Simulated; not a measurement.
# In3W: one candidate structure

Aim: relax In3W from this start, A15 type (Pm-3n, No. 223), and see where it ends.

Method: DFT PBE, scalar-relativistic, plane waves, PAW.

### Step 1. The starting structure

It takes space group Pm-3n (No. 223, cubic). The conventional cell has a = 5.686 Å, b = 5.686 Å, c = 5.686 Å, α = 90.00°, β = 90.00°, γ = 90.00°. Around In (site symmetry -4m2) lie 2 In at 2.84 Å and 4 W at 3.18 Å. W (site symmetry m-3) is surrounded by 12 In at 3.18 Å.

Structure file:

```xyz
8
Lattice="5.6856 0.0000 0.0000 0.0000 5.6856 0.0000 0.0000 0.0000 5.6856" Properties=species:S:1:pos:R:3 pbc="T T T"
In    0.0000    2.8428    1.4214
In    0.0000    2.8428    4.2642
In    1.4214    0.0000    2.8428
In    4.2642    0.0000    2.8428
In    2.8428    4.2642    0.0000
In    2.8428    1.4214    0.0000
W     0.0000    0.0000    0.0000
W     2.8428    2.8428    2.8428
```

This is candidate A: A15 type (Pm-3n, No. 223).

### Step 2. Quick check of gap, pressure and forces (candidate A)

Input file input.yaml:

```yaml
crystal:
  lattice:
    - [5.6856465865, 0.0, 0.0]
    - [0.0, 5.6856465865, 0.0]
    - [0.0, 0.0, 5.6856465865]
  atoms:
    - { symbol: In, position: [0.0, 0.5, 0.25] }
    - { symbol: In, position: [0.0, 0.5, 0.75] }
    - { symbol: In, position: [0.25, 0.0, 0.5] }
    - { symbol: In, position: [0.75, 0.0, 0.5] }
    - { symbol: In, position: [0.5, 0.75, 0.0] }
    - { symbol: In, position: [0.5, 0.25, 0.0] }
    - { symbol: W, position: [0.0, 0.0, 0.0] }
    - { symbol: W, position: [0.5, 0.5, 0.5] }
basis:
  ecutwfc: 420
kpoints:
  mp_grid: { grid: [4, 4, 4] }
hamiltonian:
  xc: pbe
scf:
  occupations: { method: gaussian, width: 0.1 }
  lower_state_search: "off"
output:
  forces: true
  stress: true
  eigenvalues: true
```

Command:

```sh
> dft run input.yaml --threads 1 --pin off --max-ram 2560MiB --backend cpu --events-out ev --progress --plain --runs-dir out
```

What it wrote, shortened:

```text
[...]
SCF converged after 7 iterations
Free energy (F): -54350.689580 eV
[...]
E sigma→0 (E₀):  -54350.652805 eV
Entropy (-TS):   -0.073550 eV (-9.194 meV/atom)
Fermi energy:    12.325954 eV
[...]
--- Forces (eV/Å), atoms counted from 1 ---
  atom   1  In     0.00000000     0.00000000    -0.00000000
  atom   2  In     0.00000000     0.00000000    -0.00000000
  atom   3  In     0.00000000     0.00000000    -0.00000000
  atom   4  In     0.00000000    -0.00000000     0.00000000
  atom   5  In    -0.00000000     0.00000000     0.00000000
  atom   6  In     0.00000000    -0.00000000    -0.00000000
  atom   7  W      0.00000000     0.00000000     0.00000000
  atom   8  W      0.00000000     0.00000000    -0.00000000
[...]
--- Stress (GPa, compression-positive) ---
       -5.617241       0.000000       0.000000
        0.000000      -5.617241      -0.000000
        0.000000       0.000000      -5.617241
  P = ⅓ Tr σ = -5.6172 GPa (-56.172 kbar)
--- Band table (eV; the first three rows and the last of 10) ---
[...]
```

Wall time 8.7 s (1 thread of Arm Neoverse V1, shared host); peak memory 0.45 GiB.

From the probe: pressure -5.6 GPa, largest force 0.00 eV/Å, gap on this mesh none (metal). With stress or forces this large, a rough relaxation on a coarse mesh goes ahead of the careful one.

(Continued in part 2 of 4.)
